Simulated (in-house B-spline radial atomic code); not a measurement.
# Pb: excited configurations

Wanted: excitation energies of Pb as differences of total energies (ΔSCF).

The numbers are computed with in-house B-spline radial atomic code version 1 (scalar-relativistic (spin-free one-electron X2C) PBE0, spin-polarised, spherical density, exact exchange averaged over the configuration, Fermi nucleus, basis-set limit), except any that are marked as measured or tabulated.

### 1 What is computed

```
element       : lead (Z = 82)
charge        : 0
electrons     : 82
configuration : [Xe] 4f14 5d10 6s2 6p2
Hamiltonian   : scalar-relativistic (X2C)
nucleus       : Fermi, rms radius 5.501 fm
```

The outer shells:

[Xe] 4f14 5d10 6s2 6p2
```
[Xe] core
4f [↑↓][↑↓][↑↓][↑↓][↑↓][↑↓][↑↓]
5d [↑↓][↑↓][↑↓][↑↓][↑↓]
6s [↑↓]
6p [↑ ][↑ ][  ]
```

Where spins are not typed, each open shell is filled with up spins first.

Input settings:

```ini
Z = 82
electrons = 82.0
configuration = [Xe] 4f14 5d10 6s2 6p2
hamiltonian = x2c
method = pbe0
spin_polarised = True
nucleus = fermi
rms_radius = 5.5012
mass_number = 208
atomic_mass = 207.976652005
speed_of_light = 137.035999084
exact_exchange = averaged over the configuration
```

This reference run was done before. Its total energy is -20885.971561 hartree, and its levels are (the highest eight at most):

```
orbital  occupation  energy (eV)  <r> (bohr)
4f down           7      -139.28      0.4536
  5p up           3      -90.964      0.9774
5p down           3      -90.898      0.9771
  5d up           5      -23.342       1.308
5d down           5      -23.137       1.296
  6s up           1      -13.691       2.351
6s down           1      -12.146       2.313
  6p up           2       -4.827       3.292
```

### 2 Run with [Kr] 4d10 4f14 5s2 5p5 5d10 6s2 6p2 6f1

Settings: those of step 1 with these lines changed.

```diff
@@ -2,3 +2,3 @@
 electrons = 82.0
-configuration = [Xe] 4f14 5d10 6s2 6p2
+configuration = [Kr] 4d10 4f14 5s2 5p5 5d10 6s2 6p2 6f1
 hamiltonian = x2c
```

Launch:

```sh
$ python run_scf.py task.json out
```

task.json lists these runs, among others, and the program works through them in turn.

The program writes no log. Results of the run, from its result record (rounded, main fields):

```text
status: converged
iterations: 12
energy [hartree]: {"total": -20882.5042411, "kinetic": 24311.3409403, "nuclear": -52836.4113441, "coulomb": 8036.5590989, "exact_exchange": -96.8678608573, "xc": -297.125075343}
orbitals [hartree, bohr; first row names the columns]:
  - ["name", "occ", "eps", "<r>"]
  - ["1s up", 1.0, -3232.4328, 0.015185]
  - ["1s down", 1.0, -3232.4236, 0.015185]
  - ["2s up", 1.0, -580.00269, 0.0667]
  - ["2s down", 1.0, -579.99777, 0.0667]
  - ["2p up", 3.0, -500.22458, 0.060756]
  - ["2p down", 3.0, -500.21602, 0.060757]
  - ["3s up", 1.0, -140.3714, 0.17389]
  - ["3s down", 1.0, -140.3647, 0.17389]
  - ["3p up", 3.0, -117.27419, 0.17546]
  - ["3p down", 3.0, -117.26552, 0.17546]
  - ["3d up", 5.0, -92.496933, 0.15989]
  - ["3d down", 5.0, -92.490852, 0.15989]
  - ["4s up", 1.0, -32.599361, 0.38419]
  - ["4s down", 1.0, -32.58504, 0.38421]
  - ["4p up", 3.0, -24.948151, 0.40857]
  - ["4p down", 3.0, -24.932334, 0.40866]
  - ["4d up", 5.0, -15.7413, 0.43077]
  - ["4d down", 5.0, -15.728374, 0.43056]
  - ["4f up", 7.0, -5.7010801, 0.45312]
  - ["4f down", 7.0, -5.687312, 0.45251]
  - ["5s up", 1.0, -6.0517332, 0.85285]
  - ["5s down", 1.0, -5.9617928, 0.85304]
  - ["5p up", 3.0, -3.8747125, 0.96762]
  - ["5p down", 2.0, -3.8156574, 0.96896]
  - ["5d up", 5.0, -1.327214, 1.2564]
  - ["5d down", 5.0, -1.2729995, 1.2569]
  - ["6s up", 1.0, -0.82957941, 2.1782]
  - ["6s down", 1.0, -0.75543162, 2.161]
  - ["6p up", 2.0, -0.43538814, 2.7943]
  - ["6f up", 1.0, -0.016956652, 28.354]
sum_r [bohr^k]: {"-1": 671.1481, "1": 74.78882, "2": 968.9551}
energy_minus_base [hartree]: 3.46732039
```

Run time: 3 s. Hardware: 1 thread, shared host.

energy_minus_base is the energy less that of the reference run.

### 3 [Xe] 4f14 5d10 6s1 6p2 7d1

Settings: those of step 2 with these lines changed.

```diff
@@ -2,3 +2,3 @@
 electrons = 82.0
-configuration = [Kr] 4d10 4f14 5s2 5p5 5d10 6s2 6p2 6f1
+configuration = [Xe] 4f14 5d10 6s1 6p2 7d1
 hamiltonian = x2c
```

From the record:

```text
status: converged
iterations: 11
energy [hartree]: {"total": -20885.4745186, "kinetic": 24314.4686851, "nuclear": -52864.6804015, "coulomb": 8059.41309041, "exact_exchange": -97.1861229411, "xc": -297.489769697}
orbitals [hartree, bohr; first row names the columns]:
  - ["name", "occ", "eps", "<r>"]
  - ["1s up", 1.0, -3232.0809, 0.015185]
  - ["1s down", 1.0, -3232.0776, 0.015185]
  - ["2s up", 1.0, -579.67596, 0.066701]
  - ["2s down", 1.0, -579.6746, 0.066701]
  - ["2p up", 3.0, -499.89449, 0.060757]
  - ["2p down", 3.0, -499.89315, 0.060757]
  - ["3s up", 1.0, -140.05553, 0.1739]
  - ["3s down", 1.0, -140.05323, 0.1739]
  - ["3p up", 3.0, -116.95774, 0.17546]
  - ["3p down", 3.0, -116.95587, 0.17547]
  - ["3d up", 5.0, -92.18064, 0.15989]
  - ["3d down", 5.0, -92.179622, 0.15989]
  - ["4s up", 1.0, -32.286875, 0.38423]
  - ["4s down", 1.0, -32.282884, 0.38424]
  - ["4p up", 3.0, -24.636351, 0.40862]
  - ["4p down", 3.0, -24.633157, 0.40861]
  - ["4d up", 5.0, -15.430328, 0.43087]
  - ["4d down", 5.0, -15.427824, 0.43083]
  - ["5s up", 1.0, -5.772089, 0.85736]
  - ["5s down", 1.0, -5.7619229, 0.8578]
  - ["5p up", 3.0, -3.6186559, 0.9776]
  - ["5p down", 3.0, -3.6102634, 0.97547]
  - ["4f up", 7.0, -5.3928322, 0.45366]
  - ["4f down", 7.0, -5.3902641, 0.4536]
  - ["5d up", 5.0, -1.1327256, 1.3018]
  - ["5d down", 5.0, -1.109604, 1.28]
  - ["6s up", 1.0, -0.75450204, 2.2458]
  - ["6p up", 2.0, -0.38570294, 2.8936]
  - ["7d up", 1.0, -0.02932189, 16.274]
sum_r [bohr^k]: {"-1": 671.4889, "1": 62.19691, "2": 355.8834}
energy_minus_base [hartree]: 0.497042861
```

It took 1.7 s on 1 thread, shared host.

### 4 Configuration [Kr] 4d9 4f14 5s2 5p6 5d10 6s2 6p2 6f1

Settings: those of step 3 with these lines changed.

```diff
@@ -2,3 +2,3 @@
 electrons = 82.0
-configuration = [Xe] 4f14 5d10 6s1 6p2 7d1
+configuration = [Kr] 4d9 4f14 5s2 5p6 5d10 6s2 6p2 6f1
 hamiltonian = x2c
```

From the record:

```text
status: converged
iterations: 12
energy [hartree]: {"total": -20870.591882, "kinetic": 24300.6979092, "nuclear": -52782.5979949, "coulomb": 8004.0783594, "exact_exchange": -96.3718239253, "xc": -296.398331807}
orbitals [hartree, bohr; first row names the columns]:
  - ["name", "occ", "eps", "<r>"]
  - ["1s up", 1.0, -3233.1103, 0.015185]
  - ["1s down", 1.0, -3233.108, 0.015185]
  - ["2s up", 1.0, -580.7286, 0.066698]
  - ["2s down", 1.0, -580.68711, 0.066696]
  - ["2p up", 3.0, -500.94997, 0.060754]
  - ["2p down", 3.0, -500.91138, 0.060752]
  - ["3s up", 1.0, -140.97325, 0.17386]
  - ["3s down", 1.0, -140.9542, 0.17385]
  - ["3p up", 3.0, -117.87656, 0.17542]
  - ["3p down", 3.0, -117.85468, 0.1754]
  - ["3d up", 5.0, -93.123591, 0.15982]
  - ["3d down", 5.0, -93.084844, 0.15987]
  - ["4s up", 1.0, -33.094672, 0.38327]
  - ["4s down", 1.0, -32.992834, 0.38331]
  - ["4p up", 3.0, -25.418789, 0.40713]
  - ["4p down", 3.0, -25.307272, 0.40728]
  - ["4d up", 5.0, -16.190525, 0.42814]
  - ["4d down", 4.0, -16.113658, 0.429]
  - ["4f up", 7.0, -6.1243371, 0.44621]
  - ["4f down", 7.0, -6.0491295, 0.44681]
  - ["5s up", 1.0, -6.1489088, 0.84494]
  - ["5s down", 1.0, -6.1273354, 0.84615]
  - ["5p up", 3.0, -3.9345515, 0.9576]
  - ["5p down", 3.0, -3.9180153, 0.9585]
  - ["5d up", 5.0, -1.3450686, 1.2407]
  - ["5d down", 5.0, -1.3278533, 1.2324]
  - ["6s up", 1.0, -0.83072157, 2.1715]
  - ["6s down", 1.0, -0.75951998, 2.1486]
  - ["6p up", 2.0, -0.43630353, 2.7857]
  - ["6f up", 1.0, -0.016955087, 28.371]
sum_r [bohr^k]: {"-1": 670.4939, "1": 74.91097, "2": 969.5965}
energy_minus_base [hartree]: 15.3796795
```

It took 3.1 s on 1 thread, shared host.

### 5 [Xe] 4f13 5d10 6s2 6p2 7p1

Settings: those of step 4 with these lines changed.

```diff
@@ -2,3 +2,3 @@
 electrons = 82.0
-configuration = [Kr] 4d9 4f14 5s2 5p6 5d10 6s2 6p2 6f1
+configuration = [Xe] 4f13 5d10 6s2 6p2 7p1
 hamiltonian = x2c
```

From the record:

```text
status: converged
iterations: 11
energy [hartree]: {"total": -20880.6945006, "kinetic": 24311.559578, "nuclear": -52813.8575046, "coulomb": 8014.87223659, "exact_exchange": -96.6237375265, "xc": -296.645073117}
orbitals [hartree, bohr; first row names the columns]:
  - ["name", "occ", "eps", "<r>"]
  - ["1s up", 1.0, -3232.7231, 0.015185]
  - ["1s down", 1.0, -3232.7217, 0.015185]
  - ["2s up", 1.0, -580.38302, 0.066705]
  - ["2s down", 1.0, -580.38097, 0.066704]
  - ["2p up", 3.0, -500.59441, 0.060762]
  - ["2p down", 3.0, -500.59195, 0.060761]
  - ["3s up", 1.0, -140.86123, 0.17391]
  - ["3s down", 1.0, -140.82149, 0.17388]
  - ["3p up", 3.0, -117.76244, 0.17548]
  - ["3p down", 3.0, -117.71958, 0.17545]
  - ["3d up", 5.0, -92.977458, 0.15992]
  - ["3d down", 5.0, -92.939249, 0.15987]
  - ["4s up", 1.0, -32.989085, 0.38327]
  - ["4s down", 1.0, -32.920924, 0.38333]
  - ["4p up", 3.0, -25.311231, 0.40717]
  - ["4p down", 3.0, -25.242777, 0.40728]
  - ["4d up", 5.0, -16.081867, 0.42826]
  - ["4d down", 5.0, -16.00694, 0.42848]
  - ["5s up", 1.0, -6.0649165, 0.84537]
  - ["5s down", 1.0, -6.0423835, 0.84653]
  - ["5p up", 3.0, -3.852382, 0.95814]
  - ["5p down", 3.0, -3.8350694, 0.95904]
  - ["4f up", 7.0, -6.0382202, 0.44605]
  - ["4f down", 6.0, -5.9781923, 0.44671]
  - ["5d up", 5.0, -1.2650433, 1.2418]
  - ["5d down", 5.0, -1.2481226, 1.2337]
  - ["6s up", 1.0, -0.75323127, 2.174]
  - ["6s down", 1.0, -0.68111528, 2.1517]
  - ["6p up", 2.0, -0.36010137, 2.7931]
  - ["7p up", 1.0, -0.056123586, 9.1008]
sum_r [bohr^k]: {"-1": 670.874, "1": 55.65802, "2": 152.7092}
energy_minus_base [hartree]: 5.27706088
```

It took 0.83 s on 1 thread, shared host.

### 6 [Xe] 4f14 5d10 6s1 6p2 6d1

Settings: those of step 5 with these lines changed.

```diff
@@ -2,3 +2,3 @@
 electrons = 82.0
-configuration = [Xe] 4f13 5d10 6s2 6p2 7p1
+configuration = [Xe] 4f14 5d10 6s1 6p2 6d1
 hamiltonian = x2c
```

From the record:

```text
status: converged
iterations: 11
energy [hartree]: {"total": -20885.5026903, "kinetic": 24314.4895334, "nuclear": -52870.1844534, "coulomb": 8064.89380603, "exact_exchange": -97.1873725804, "xc": -297.51420373}
orbitals [hartree, bohr; first row names the columns]:
  - ["name", "occ", "eps", "<r>"]
  - ["1s up", 1.0, -3232.0136, 0.015185]
  - ["1s down", 1.0, -3232.0104, 0.015185]
  - ["2s up", 1.0, -579.60857, 0.066701]
  - ["2s down", 1.0, -579.60718, 0.066701]
  - ["2p up", 3.0, -499.8271, 0.060757]
  - ["2p down", 3.0, -499.82575, 0.060757]
  - ["3s up", 1.0, -139.98811, 0.1739]
  - ["3s down", 1.0, -139.98582, 0.1739]
  - ["3p up", 3.0, -116.89032, 0.17546]
  - ["3p down", 3.0, -116.88846, 0.17547]
  - ["3d up", 5.0, -92.113232, 0.15989]
  - ["3d down", 5.0, -92.112199, 0.15989]
  - ["4s up", 1.0, -32.219469, 0.38423]
  - ["4s down", 1.0, -32.215491, 0.38424]
  - ["4p up", 3.0, -24.568945, 0.40862]
  - ["4p down", 3.0, -24.565766, 0.40861]
  - ["4d up", 5.0, -15.362943, 0.43087]
  - ["4d down", 5.0, -15.360428, 0.43083]
  - ["5s up", 1.0, -5.7047494, 0.85737]
  - ["5s down", 1.0, -5.694518, 0.85781]
  - ["5p up", 3.0, -3.5513921, 0.97759]
  - ["5p down", 3.0, -3.5428956, 0.97548]
  - ["4f up", 7.0, -5.3254412, 0.45366]
  - ["4f down", 7.0, -5.3228679, 0.4536]
  - ["5d up", 5.0, -1.0653419, 1.3015]
  - ["5d down", 5.0, -1.0423007, 1.28]
  - ["6s up", 1.0, -0.68668098, 2.252]
  - ["6p up", 2.0, -0.32099589, 2.9336]
  - ["6d up", 1.0, -0.03803992, 7.9752]
sum_r [bohr^k]: {"-1": 671.556, "1": 53.98381, "2": 136.0661}
energy_minus_base [hartree]: 0.468871171
```

Run time: 1.8 s. Hardware: 1 thread, shared host.

Radial density 4πr²n(r) and radial functions P(r) = rR(r):

```
r (bohr)      4πr²n    6p up    6d up
 0.00227      51.55   0.0041   0.0000
 0.00373      80.84   0.0087   0.0000
 0.00612      109.7   0.0179   0.0002
  0.0100      119.7   0.0351   0.0006
  0.0165      104.6   0.0632   0.0021
  0.0271      110.8   0.0922   0.0067
  0.0444      153.4   0.0837   0.0174
  0.0729      129.2  -0.0151   0.0341
   0.120      139.7  -0.1306   0.0363
   0.196      104.5  -0.0064  -0.0091
   0.322      94.96   0.1908  -0.0578
   0.529      53.88  -0.1003   0.0054
   0.869      25.01  -0.2788   0.1011
    1.43      10.14   0.2479   0.0490
    2.34      2.410   0.6594  -0.1242
    3.84     0.5649   0.4447  -0.2886
    6.31     0.1438   0.1036  -0.3489
    10.4    0.07151   0.0067  -0.2672
    17.0   0.007349   0.0001  -0.0857
    27.9  4.844e-05   0.0000  -0.0070
```

On the record's full grid the radial density has clear maxima near r = 0.010, 0.044, 0.15, 0.32 bohr.

### 7 [Xe] 4f13 5d10 6s2 6p2 7f1

Settings: those of step 6 with these lines changed.

```diff
@@ -2,3 +2,3 @@
 electrons = 82.0
-configuration = [Xe] 4f14 5d10 6s1 6p2 6d1
+configuration = [Xe] 4f13 5d10 6s2 6p2 7f1
 hamiltonian = x2c
```

From the record:

```text
status: converged
iterations: 13
energy [hartree]: {"total": -20880.6299744, "kinetic": 24311.4963951, "nuclear": -52806.3222704, "coulomb": 8007.42469312, "exact_exchange": -96.6223293256, "xc": -296.606462906}
orbitals [hartree, bohr; first row names the columns]:
  - ["name", "occ", "eps", "<r>"]
  - ["1s up", 1.0, -3232.815, 0.015185]
  - ["1s down", 1.0, -3232.8136, 0.015185]
  - ["2s up", 1.0, -580.47479, 0.066705]
  - ["2s down", 1.0, -580.47276, 0.066704]
  - ["2p up", 3.0, -500.68618, 0.060762]
  - ["2p down", 3.0, -500.68375, 0.060761]
  - ["3s up", 1.0, -140.95295, 0.17391]
  - ["3s down", 1.0, -140.91322, 0.17388]
  - ["3p up", 3.0, -117.85415, 0.17548]
  - ["3p down", 3.0, -117.81132, 0.17545]
  - ["3d up", 5.0, -93.069175, 0.15992]
  - ["3d down", 5.0, -93.030983, 0.15987]
  - ["4s up", 1.0, -33.080751, 0.38327]
  - ["4s down", 1.0, -33.012634, 0.38333]
  - ["4p up", 3.0, -25.402885, 0.40717]
  - ["4p down", 3.0, -25.334481, 0.40728]
  - ["4d up", 5.0, -16.173528, 0.42825]
  - ["4d down", 5.0, -16.098638, 0.42848]
  - ["5s up", 1.0, -6.1564098, 0.84537]
  - ["5s down", 1.0, -6.1340016, 0.84652]
  - ["5p up", 3.0, -3.9438486, 0.95812]
  - ["5p down", 3.0, -3.9266515, 0.95903]
  - ["4f up", 7.0, -6.1298733, 0.44605]
  - ["4f down", 6.0, -6.0698825, 0.44671]
  - ["5d up", 5.0, -1.3563031, 1.2415]
  - ["5d down", 5.0, -1.3395824, 1.2335]
  - ["6s up", 1.0, -0.84277366, 2.172]
  - ["6s down", 1.0, -0.77161058, 2.1489]
  - ["6p up", 2.0, -0.4484274, 2.7865]
  - ["7f up", 1.0, -0.012760281, 42.275]
sum_r [bohr^k]: {"-1": 670.7821, "1": 88.81159, "2": 2092.434}
energy_minus_base [hartree]: 5.34158706
```

Run time: 4.5 s. Hardware: 1 thread, shared host.

### 8 All configurations in order

| net move | configuration | 2|M_S|+1 | energy above the reference (eV) | largest <r> (bohr) |
| --- | --- | --- | --- | --- |
| 6s → 6d | [Xe] 4f14 5d10 6s1 6p2 6d1 | 5 | 12.759 | 7.98 |
| 6s → 7d | [Xe] 4f14 5d10 6s1 6p2 7d1 | 5 | 13.525 | 16.3 |
| 5p → 6f | [Kr] 4d10 4f14 5s2 5p5 5d10 6s2 6p2 6f1 | 5 | 94.351 | 28.4 |
| 4f → 7p | [Xe] 4f13 5d10 6s2 6p2 7p1 | 5 | 143.60 | 9.10 |
| 4f → 7f | [Xe] 4f13 5d10 6s2 6p2 7f1 | 5 | 145.35 | 42.3 |
| 4d → 6f | [Kr] 4d9 4f14 5s2 5p6 5d10 6s2 6p2 6f1 | 5 | 418.50 | 28.4 |

What this shows: The energies run from 12.759 eV (6s → 6d) to 418.50 eV (4d → 6f). 6 of them lie more than 60 % above minus the reference's highest level (4.827 eV), in the range where a state can decay by emitting an electron. The reference has 2|M_S|+1 = 3; 6 of the configurations differ from it in spin. These are spherical averages at the typed spins, not spectroscopic levels.
